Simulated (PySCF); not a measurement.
# C2H6BF3Te: NMR shieldings

What do calculations give for the NMR shieldings of C2H6BF3Te (`C[Te+](C)[B-](F)(F)F`)?

Computed with PySCF 2.14.0 and routines of our own; the level stands in each step. Atoms count from 0.

## 1. The system as given

13 atoms, charge 0, multiplicity 1; geometry from: GFN2-xTB.

## 2. Optimising the geometry at PBE0-D3(BJ)/def2-SVP

What the job is given:

```
{"job": {"xc": "PBE0", "basis": "def2-SVP", "d3": "d3bj", "grid": 1, "maxiter": 30, "shake": 0.01, "kind": "geom"}, "charge": 0, "multiplicity": 1}
C     -1.615790    -0.866570    -0.022560
Te    -0.133190    -0.020980     1.270650
C      1.459080    -1.055320     0.269970
B      0.181300     1.944170    -0.149680
F      0.221910     1.343360    -1.373480
F     -0.970190     2.674020     0.044190
F      1.305110     2.505980     0.267670
H     -1.432740    -0.501710    -1.046910
H     -2.604130    -0.470500     0.323100
H     -1.614710    -1.927120     0.039590
H      2.394470    -0.819980     0.803700
H      1.305640    -2.121960     0.322320
H      1.509060    -0.700280    -0.758880
```

The run is started by

```sh
$ OMP_NUM_THREADS=1 python heavy_run.py task.json out
```

The driver reads the jobs from task.json and runs them one after another.

Standard output:

```text
step   0  E = -671.68763010  max force = 0.035479
step   1  E = -671.69032184  max force = 0.012519
step   2  E = -671.69139416  max force = 0.008450
step   3  E = -671.69177517  max force = 0.002561
step   4  E = -671.69188226  max force = 0.001171
step   5  E = -671.69192121  max force = 0.001151
step   6  E = -671.69196267  max force = 0.000807
step   7  E = -671.69200298  max force = 0.000537
step   8  E = -671.69204565  max force = 0.000931
step   9  E = -671.69207987  max force = 0.001098
step  10  E = -671.69210184  max force = 0.000711
step  11  E = -671.69211456  max force = 0.000746
step  12  E = -671.69212338  max force = 0.000800
step  13  E = -671.69212944  max force = 0.000692
step  14  E = -671.69213436  max force = 0.000437
optimisation converged
```

Wall time 2.5 min (1 thread of Arm Neoverse V2, shared host); peak memory 0.62 GiB.

Step by step:

```tsv
step	energy from step 0 (eV)	largest force component (eV/Å)
0	0.0000	1.8244
1	-0.0732	0.6438
2	-0.1024	0.4345
3	-0.1128	0.1317
4	-0.1157	0.0602
5	-0.1168	0.0592
6	-0.1179	0.0415
7	-0.1190	0.0276
8	-0.1202	0.0479
9	-0.1211	0.0565
10	-0.1217	0.0366
11	-0.1220	0.0384
12	-0.1223	0.0411
13	-0.1224	0.0356
14	-0.1226	0.0225
```

Close pairs (by a distance rule), those that changed most:

```tsv
bond	before (Å)	after (Å)	change (Å)
Te1–B3	2.445	2.604	+0.159
B3–F5	1.377	1.341	-0.036
C0–H9	1.062	1.097	+0.034
C0–H8	1.119	1.098	-0.022
C2–H11	1.079	1.097	+0.018
B3–F4	1.364	1.350	-0.014
B3–F6	1.324	1.338	+0.014
C2–H12	1.090	1.097	+0.008
```

The end geometry stands in the next job.

```tsv
at the end point	value
point group (found at 0.08 Å tolerance)	C1
rotational constants (GHz, main isotopes)	2.145, 1.033, 0.977
dipole moment (D)	3.92
```

## 3. NMR shieldings: PBE/pcJ-1 Te:dyall-v2z (PBE), spin–orbit

What the job is given:

```
{"job": {"kind": "hnmr", "xc": "PBE", "basis": {"default": "pcJ-1", "Te": "dyall-v2z"}, "rel": "so"}, "charge": 0, "multiplicity": 1}
C     -1.685913    -0.703535     0.254030
Te     0.151146    -0.265245     1.263871
C      1.394672    -1.245393    -0.178344
B      0.314856     2.005427    -0.000022
F      0.183421     1.531836    -1.256839
F     -0.746647     2.641545     0.516512
F      1.531685     2.432833     0.357027
H     -1.570423    -0.395873    -0.792802
H     -2.469011    -0.100429     0.731614
H     -1.922877    -1.771092     0.337276
H      2.437662    -1.030862     0.088782
H      1.216159    -2.327310    -0.162097
H      1.165045    -0.810479    -1.159065
```

Level: PBE/pcJ-1 Te:dyall-v2z GIAO NMR shielding, X2C with spin-orbit coupling, screened-nuclear two-electron part, Gaussian nuclei, gas phase.

Standard output:

```text
spin-free SCF
coarse grid: 54304 points
cycle   1  E = -7197.5044010529  dE =  1.354e-01  |g| = 9.528e-01  |ddm| = 3.080e+00
cycle   2  E = -7197.1252785779  dE =  3.791e-01  |g| = 1.750e+00  |ddm| = 1.615e+00
cycle   3  E = -7197.6496947426  dE = -5.244e-01  |g| = 1.199e-01  |ddm| = 1.165e+00
cycle   4  E = -7197.6518112771  dE = -2.117e-03  |g| = 7.799e-02  |ddm| = 2.324e-01
cycle   5  E = -7197.6526760664  dE = -8.648e-04  |g| = 2.272e-02  |ddm| = 8.131e-02
cycle   6  E = -7197.6527696069  dE = -9.354e-05  |g| = 5.207e-03  |ddm| = 1.620e-02
cycle   7  E = -7197.6527758511  dE = -6.244e-06  |g| = 9.812e-04  |ddm| = 5.719e-03
final grid: 114712 points
cycle   8  E = -7197.6535530541  dE = -5.678e-06  |g| = 5.052e-03  |ddm| = 2.944e-03
cycle   9  E = -7197.6535519026  dE =  1.151e-06  |g| = 2.992e-03  |ddm| = 3.465e-03
cycle  10  E = -7197.6535517349  dE =  1.676e-07  |g| = 3.148e-03  |ddm| = 4.202e-03
cycle  11  E = -7197.6535535083  dE = -1.773e-06  |g| = 4.369e-04  |ddm| = 2.109e-03
cycle  12  E = -7197.6535535334  dE = -2.509e-08  |g| = 4.874e-05  |ddm| = 4.202e-04
cycle  13  E = -7197.6535535340  dE = -6.166e-10  |g| = 8.142e-06  |ddm| = 5.859e-05
converged SCF energy = -7197.6535535340
two-component SCF
cycle   1  E = -7196.8247165029  dE = -7.197e+03  |FDS-SDF| = 1.135e+02
cycle   2  E = -7198.7427436674  dE = -1.918e+00  |FDS-SDF| = 7.339e-02
cycle   3  E = -7198.7427446676  dE = -1.000e-06  |FDS-SDF| = 1.791e-02
cycle   4  E = -7198.7427429510  dE =  1.717e-06  |FDS-SDF| = 1.205e-02
cycle   5  E = -7198.7427545039  dE = -1.155e-05  |FDS-SDF| = 2.603e-03
cycle   6  E = -7198.7427558607  dE = -1.357e-06  |FDS-SDF| = 7.467e-04
cycle   7  E = -7198.7427559721  dE = -1.115e-07  |FDS-SDF| = 1.628e-04
cycle   8  E = -7198.7427559791  dE = -6.941e-09  |FDS-SDF| = 3.857e-05
converged, E = -7198.7427559791

Field gradients (au) and densities at the nuclei (bohr^-3)
atom        Vxx        Vyy        Vzz        centre      nuclear mean
  0 C     -0.0997    -0.1254     0.2252        126.085        126.083
  1 Te     1.9273     6.0701    -7.9974     225136.293     218312.973
  2 C     -0.0954    -0.1295     0.2249        126.085        126.083
  3 B     -0.0711    -0.0836     0.1547         70.893         70.892
  4 F     -0.4675    -0.9852     1.4527        450.088        450.069
  5 F     -0.4923    -0.9788     1.4711        450.092        450.073
  6 F     -0.4938    -0.9775     1.4712        450.090        450.070
  7 H     -0.1392    -0.1450     0.2842          0.472          0.472
  8 H     -0.1387    -0.1486     0.2873          0.472          0.472
  9 H     -0.1427    -0.1476     0.2904          0.475          0.475
 10 H     -0.1390    -0.1487     0.2878          0.473          0.473
 11 H     -0.1427    -0.1478     0.2905          0.475          0.475
 12 H     -0.1390    -0.1443     0.2834          0.472          0.472
without picture change
  1 Te                          -8.6811                    486148.438

Core orbital energies (eV)
atom   shell        mean    spread
  1 Te 1s       -31564.494   0.000
  1 Te 2s        -4840.615   0.000
  1 Te 3s         -963.427   0.000
  1 Te 4s         -164.068   0.000
  1 Te 5s          -17.044   0.000
  1 Te 2p1/2     -4534.412   0.000
  1 Te 2p3/2     -4261.581   0.031
  1 Te 3p1/2      -837.824   0.000
  1 Te 3p3/2      -786.798   0.081
  1 Te 4p1/2      -120.925   0.000
  1 Te 4p3/2      -111.223   0.202
  1 Te 3d3/2      -565.476   0.075
  1 Te 3d5/2      -554.955   0.098
  1 Te 4d3/2       -42.498   0.241
  1 Te 4d5/2       -41.032   0.313

vertical triplet (scalar unrestricted SCF): 4.128 eV

Shielding tensors (ppm)
atom      isotropic    diamagn.    paramagn.     s11        s22        s33       span
  0 C       189.45      252.51      -63.05     167.42     186.63     214.31      46.90
  1 Te     3832.37     4970.04    -1137.67    3345.05    3866.36    4285.72     940.67
  2 C       189.35      252.47      -63.12     167.65     186.77     213.64      45.98
  3 B        92.38      190.18      -97.80      83.44      92.80     100.90      17.46
  4 F       297.30      469.45     -172.15     212.98     321.64     357.29     144.31
  5 F       283.17      466.64     -183.47     189.72     302.14     357.65     167.93
  6 F       281.58      465.91     -184.33     186.81     301.87     356.05     169.24
  7 H        29.03       31.20       -2.16      22.42      27.49      37.19      14.77
  8 H        29.59       30.34       -0.75      23.32      25.84      39.60      16.28
  9 H        29.25       30.38       -1.13      22.35      26.06      39.35      17.00
 10 H        29.64       30.26       -0.61      23.49      25.59      39.84      16.35
 11 H        29.28       30.40       -1.12      22.41      26.08      39.37      16.96
 12 H        28.98       31.04       -2.06      22.12      27.79      37.02      14.90
```

Run time: 2.3 min. Hardware: 1 thread of Arm Neoverse V2, shared host; peak memory 1.6 GiB.

Key values:

```tsv
quantity	value
energy from spin-orbit coupling	-1.0892 Eh
```

## 4. NMR shieldings: KT2/pcJ-1 Te:dyall-v2z (KT2), spin–orbit

Settings changed since step 3:

```diff
@@ -1,2 +1,2 @@
-{"job": {"kind": "hnmr", "xc": "PBE", "basis": {"default": "pcJ-1", "Te": "dyall-v2z"}, "rel": "so"}, "charge": 0, "multiplicity": 1}
+{"job": {"kind": "hnmr", "xc": "KT2", "basis": {"default": "pcJ-1", "Te": "dyall-v2z"}, "rel": "so"}, "charge": 0, "multiplicity": 1}
 C     -1.685913    -0.703535     0.254030
```

With the program's defaults for keys left out, this is: KT2/pcJ-1 Te:dyall-v2z GIAO NMR shielding, X2C with spin-orbit coupling, screened-nuclear two-electron part, Gaussian nuclei, gas phase.

Standard output:

```text
spin-free SCF
coarse grid: 54304 points
cycle   1  E = -7222.8058429994  dE =  2.119e-01  |g| = 2.509e+00  |ddm| = 3.079e+00
cycle   2  E = -7222.3802226106  dE =  4.256e-01  |g| = 1.999e+00  |ddm| = 1.794e+00
cycle   3  E = -7222.7717826921  dE = -3.916e-01  |g| = 1.203e+00  |ddm| = 1.839e+00
cycle   4  E = -7222.9960703848  dE = -2.243e-01  |g| = 2.871e-01  |ddm| = 8.788e-01
cycle   5  E = -7223.0034161508  dE = -7.346e-03  |g| = 8.029e-02  |ddm| = 3.131e-01
cycle   6  E = -7223.0048764363  dE = -1.460e-03  |g| = 3.136e-02  |ddm| = 1.035e-01
cycle   7  E = -7223.0051070522  dE = -2.306e-04  |g| = 5.207e-03  |ddm| = 2.703e-02
cycle   8  E = -7223.0051120707  dE = -5.019e-06  |g| = 1.858e-03  |ddm| = 7.208e-03
final grid: 114712 points
cycle   9  E = -7222.9998029217  dE = -4.127e-04  |g| = 4.859e-01  |ddm| = 4.965e-03
cycle  10  E = -7222.9997993703  dE =  3.551e-06  |g| = 1.022e-02  |ddm| = 6.824e-03
cycle  11  E = -7222.9997866107  dE =  1.276e-05  |g| = 1.077e-02  |ddm| = 1.108e-02
cycle  12  E = -7222.9998048211  dE = -1.821e-05  |g| = 7.962e-04  |ddm| = 6.831e-03
cycle  13  E = -7222.9998048312  dE = -1.014e-08  |g| = 7.079e-04  |ddm| = 1.381e-03
cycle  14  E = -7222.9998049369  dE = -1.057e-07  |g| = 4.927e-05  |ddm| = 7.331e-04
cycle  15  E = -7222.9998049375  dE = -6.185e-10  |g| = 1.728e-05  |ddm| = 6.540e-05
converged SCF energy = -7222.9998049375
two-component SCF
cycle   1  E = -7222.1685116761  dE = -7.222e+03  |FDS-SDF| = 1.137e+02
cycle   2  E = -7224.0896875381  dE = -1.921e+00  |FDS-SDF| = 7.499e-02
cycle   3  E = -7224.0896894185  dE = -1.880e-06  |FDS-SDF| = 1.678e-02
cycle   4  E = -7224.0896874841  dE =  1.934e-06  |FDS-SDF| = 1.118e-02
cycle   5  E = -7224.0896977133  dE = -1.023e-05  |FDS-SDF| = 2.549e-03
cycle   6  E = -7224.0896991071  dE = -1.394e-06  |FDS-SDF| = 7.014e-04
cycle   7  E = -7224.0896992133  dE = -1.062e-07  |FDS-SDF| = 1.570e-04
cycle   8  E = -7224.0896992200  dE = -6.678e-09  |FDS-SDF| = 3.900e-05
converged, E = -7224.0896992200

Field gradients (au) and densities at the nuclei (bohr^-3)
atom        Vxx        Vyy        Vzz        centre      nuclear mean
  0 C     -0.1044    -0.1291     0.2334        131.181        131.179
  1 Te     1.8141     5.8131    -7.6272     230793.530     223202.742
  2 C     -0.1003    -0.1329     0.2332        131.181        131.179
  3 B     -0.0690    -0.0812     0.1501         74.418         74.417
  4 F     -0.5077    -1.0384     1.5460        461.495        461.475
  5 F     -0.5393    -1.0334     1.5727        461.498        461.478
  6 F     -0.5418    -1.0323     1.5742        461.495        461.475
  7 H     -0.1382    -0.1439     0.2821          0.490          0.490
  8 H     -0.1374    -0.1474     0.2848          0.490          0.490
  9 H     -0.1414    -0.1463     0.2877          0.494          0.494
 10 H     -0.1378    -0.1475     0.2852          0.491          0.491
 11 H     -0.1414    -0.1465     0.2879          0.493          0.493
 12 H     -0.1380    -0.1432     0.2812          0.489          0.489
without picture change
  1 Te                          -8.2812                    496365.044

Core orbital energies (eV)
atom   shell        mean    spread
  1 Te 1s       -31640.566   0.000
  1 Te 2s        -4857.881   0.000
  1 Te 3s         -969.433   0.000
  1 Te 4s         -165.927   0.000
  1 Te 5s          -17.119   0.000
  1 Te 2p1/2     -4547.621   0.000
  1 Te 2p3/2     -4274.145   0.027
  1 Te 3p1/2      -842.573   0.000
  1 Te 3p3/2      -791.295   0.077
  1 Te 4p1/2      -122.358   0.000
  1 Te 4p3/2      -112.714   0.194
  1 Te 3d3/2      -569.493   0.071
  1 Te 3d5/2      -558.908   0.093
  1 Te 4d3/2       -43.407   0.231
  1 Te 4d5/2       -41.935   0.300

Shielding tensors (ppm)
atom      isotropic    diamagn.    paramagn.     s11        s22        s33       span
  0 C       195.90      256.07      -60.17     175.20     193.11     219.40      44.20
  1 Te     3974.56     4977.56    -1003.00    3527.94    3984.29    4411.44     883.50
  2 C       195.78      256.02      -60.24     175.37     193.20     218.75      43.38
  3 B       101.12      193.70      -92.57      91.95     101.96     109.46      17.52
  4 F       303.61      473.18     -169.57     222.76     324.83     363.24     140.48
  5 F       289.04      470.52     -181.49     197.87     306.07     363.17     165.30
  6 F       287.61      469.80     -182.19     195.18     305.64     362.02     166.84
  7 H        28.93       31.26       -2.32      22.13      27.39      37.29      15.16
  8 H        29.45       30.36       -0.92      23.10      25.67      39.57      16.47
  9 H        29.17       30.41       -1.24      22.07      25.99      39.45      17.38
 10 H        29.50       30.27       -0.78      23.27      25.41      39.81      16.53
 11 H        29.20       30.44       -1.24      22.13      26.01      39.46      17.33
 12 H        28.89       31.11       -2.22      21.83      27.71      37.12      15.28
```

It took 2.1 min on 1 thread of Arm Neoverse V2, shared host; peak memory 1.6 GiB.

From this job:

```tsv
quantity	value
energy from spin-orbit coupling	-1.0899 Eh
```

## 5. NMR shieldings: B3LYP/pcJ-1 Te:dyall-v2z (B3LYP), spin–orbit

Settings changed since step 4:

```diff
@@ -1,2 +1,2 @@
-{"job": {"kind": "hnmr", "xc": "KT2", "basis": {"default": "pcJ-1", "Te": "dyall-v2z"}, "rel": "so"}, "charge": 0, "multiplicity": 1}
+{"job": {"kind": "hnmr", "xc": "B3LYP", "basis": {"default": "pcJ-1", "Te": "dyall-v2z"}, "rel": "so"}, "charge": 0, "multiplicity": 1}
 C     -1.685913    -0.703535     0.254030
```

Level: B3LYP/pcJ-1 Te:dyall-v2z GIAO NMR shielding, X2C with spin-orbit coupling, screened-nuclear two-electron part, Gaussian nuclei, gas phase.

Standard output:

```text
spin-free SCF
coarse grid: 54304 points
cycle   1  E = -7198.4718419387  dE =  1.447e-01  |g| = 9.013e-01  |ddm| = 3.020e+00
cycle   2  E = -7198.3265438910  dE =  1.453e-01  |g| = 1.348e+00  |ddm| = 1.155e+00
cycle   3  E = -7198.5959871519  dE = -2.694e-01  |g| = 6.215e-02  |ddm| = 6.995e-01
cycle   4  E = -7198.5964005883  dE = -4.134e-04  |g| = 4.086e-02  |ddm| = 9.874e-02
cycle   5  E = -7198.5965691760  dE = -1.686e-04  |g| = 7.658e-03  |ddm| = 3.560e-02
cycle   6  E = -7198.5965790198  dE = -9.844e-06  |g| = 2.550e-03  |ddm| = 6.041e-03
final grid: 114712 points
cycle   7  E = -7198.5969505805  dE = -1.539e-07  |g| = 4.067e-03  |ddm| = 5.105e-03
cycle   8  E = -7198.5969450081  dE =  5.572e-06  |g| = 6.588e-03  |ddm| = 7.686e-03
cycle   9  E = -7198.5969540652  dE = -9.057e-06  |g| = 2.159e-04  |ddm| = 4.775e-03
cycle  10  E = -7198.5969540688  dE = -3.605e-09  |g| = 6.715e-05  |ddm| = 1.614e-04
converged SCF energy = -7198.5969540688
two-component SCF
cycle   1  E = -7197.7683831731  dE = -7.198e+03  |FDS-SDF| = 1.134e+02
cycle   2  E = -7199.6849309022  dE = -1.917e+00  |FDS-SDF| = 3.026e-01
cycle   3  E = -7199.6854873125  dE = -5.564e-04  |FDS-SDF| = 1.373e-02
cycle   4  E = -7199.6855165787  dE = -2.927e-05  |FDS-SDF| = 8.923e-03
cycle   5  E = -7199.6855223630  dE = -5.784e-06  |FDS-SDF| = 1.977e-03
cycle   6  E = -7199.6855239826  dE = -1.620e-06  |FDS-SDF| = 8.788e-04
cycle   7  E = -7199.6855243428  dE = -3.602e-07  |FDS-SDF| = 3.626e-04
cycle   8  E = -7199.6855243943  dE = -5.156e-08  |FDS-SDF| = 6.411e-05
cycle   9  E = -7199.6855243961  dE = -1.748e-09  |FDS-SDF| = 2.529e-05
converged, E = -7199.6855243961

Field gradients (au) and densities at the nuclei (bohr^-3)
atom        Vxx        Vyy        Vzz        centre      nuclear mean
  0 C     -0.1035    -0.1300     0.2335        125.922        125.920
  1 Te     1.9740     6.4131    -8.3871     225084.693     218238.256
  2 C     -0.0989    -0.1344     0.2333        125.922        125.920
  3 B     -0.0817    -0.0951     0.1768         70.810         70.809
  4 F     -0.5059    -1.0033     1.5093        449.488        449.469
  5 F     -0.5303    -0.9959     1.5263        449.494        449.475
  6 F     -0.5311    -0.9948     1.5259        449.492        449.473
  7 H     -0.1374    -0.1434     0.2807          0.479          0.479
  8 H     -0.1371    -0.1471     0.2841          0.479          0.479
  9 H     -0.1412    -0.1462     0.2873          0.482          0.482
 10 H     -0.1374    -0.1472     0.2847          0.480          0.480
 11 H     -0.1411    -0.1464     0.2874          0.482          0.482
 12 H     -0.1372    -0.1426     0.2798          0.479          0.479
without picture change
  1 Te                          -9.1095                    485908.249

Core orbital energies (eV)
atom   shell        mean    spread
  1 Te 1s       -31646.591   0.000
  1 Te 2s        -4872.969   0.000
  1 Te 3s         -978.192   0.000
  1 Te 4s         -170.118   0.000
  1 Te 5s          -18.507   0.000
  1 Te 2p1/2     -4563.282   0.000
  1 Te 2p3/2     -4289.456   0.028
  1 Te 3p1/2      -850.750   0.000
  1 Te 3p3/2      -799.254   0.079
  1 Te 4p1/2      -125.860   0.000
  1 Te 4p3/2      -116.011   0.194
  1 Te 3d3/2      -574.825   0.077
  1 Te 3d5/2      -564.205   0.102
  1 Te 4d3/2       -45.093   0.243
  1 Te 4d5/2       -43.592   0.316

Shielding tensors (ppm)
atom      isotropic    diamagn.    paramagn.     s11        s22        s33       span
  0 C       191.15      251.74      -60.59     168.65     185.31     219.49      50.84
  1 Te     3885.57     4970.03    -1084.46    3369.74    3924.95    4362.02     992.28
  2 C       191.07      251.70      -60.62     168.92     185.46     218.85      49.93
  3 B        95.24      188.22      -92.97      86.73      95.60     103.40      16.67
  4 F       310.59      470.10     -159.50     229.59     334.33     367.85     138.26
  5 F       296.30      467.21     -170.91     205.22     315.66     368.03     162.81
  6 F       294.46      466.49     -172.02     202.11     314.81     366.48     164.37
  7 H        29.22       31.34       -2.12      22.56      27.72      37.39      14.82
  8 H        29.75       30.42       -0.67      23.50      25.94      39.81      16.31
  9 H        29.44       30.47       -1.03      22.53      26.25      39.55      17.01
 10 H        29.80       30.34       -0.54      23.68      25.67      40.05      16.37
 11 H        29.48       30.49       -1.01      22.60      26.27      39.56      16.95
 12 H        29.16       31.17       -2.02      22.24      28.03      37.20      14.96
```

It took 7.7 min on 1 thread of Arm Neoverse V2, shared host; peak memory 2.1 GiB.

From this job:

```tsv
quantity	value
energy from spin-orbit coupling	-1.0886 Eh
```

[end of part 1 of 2]
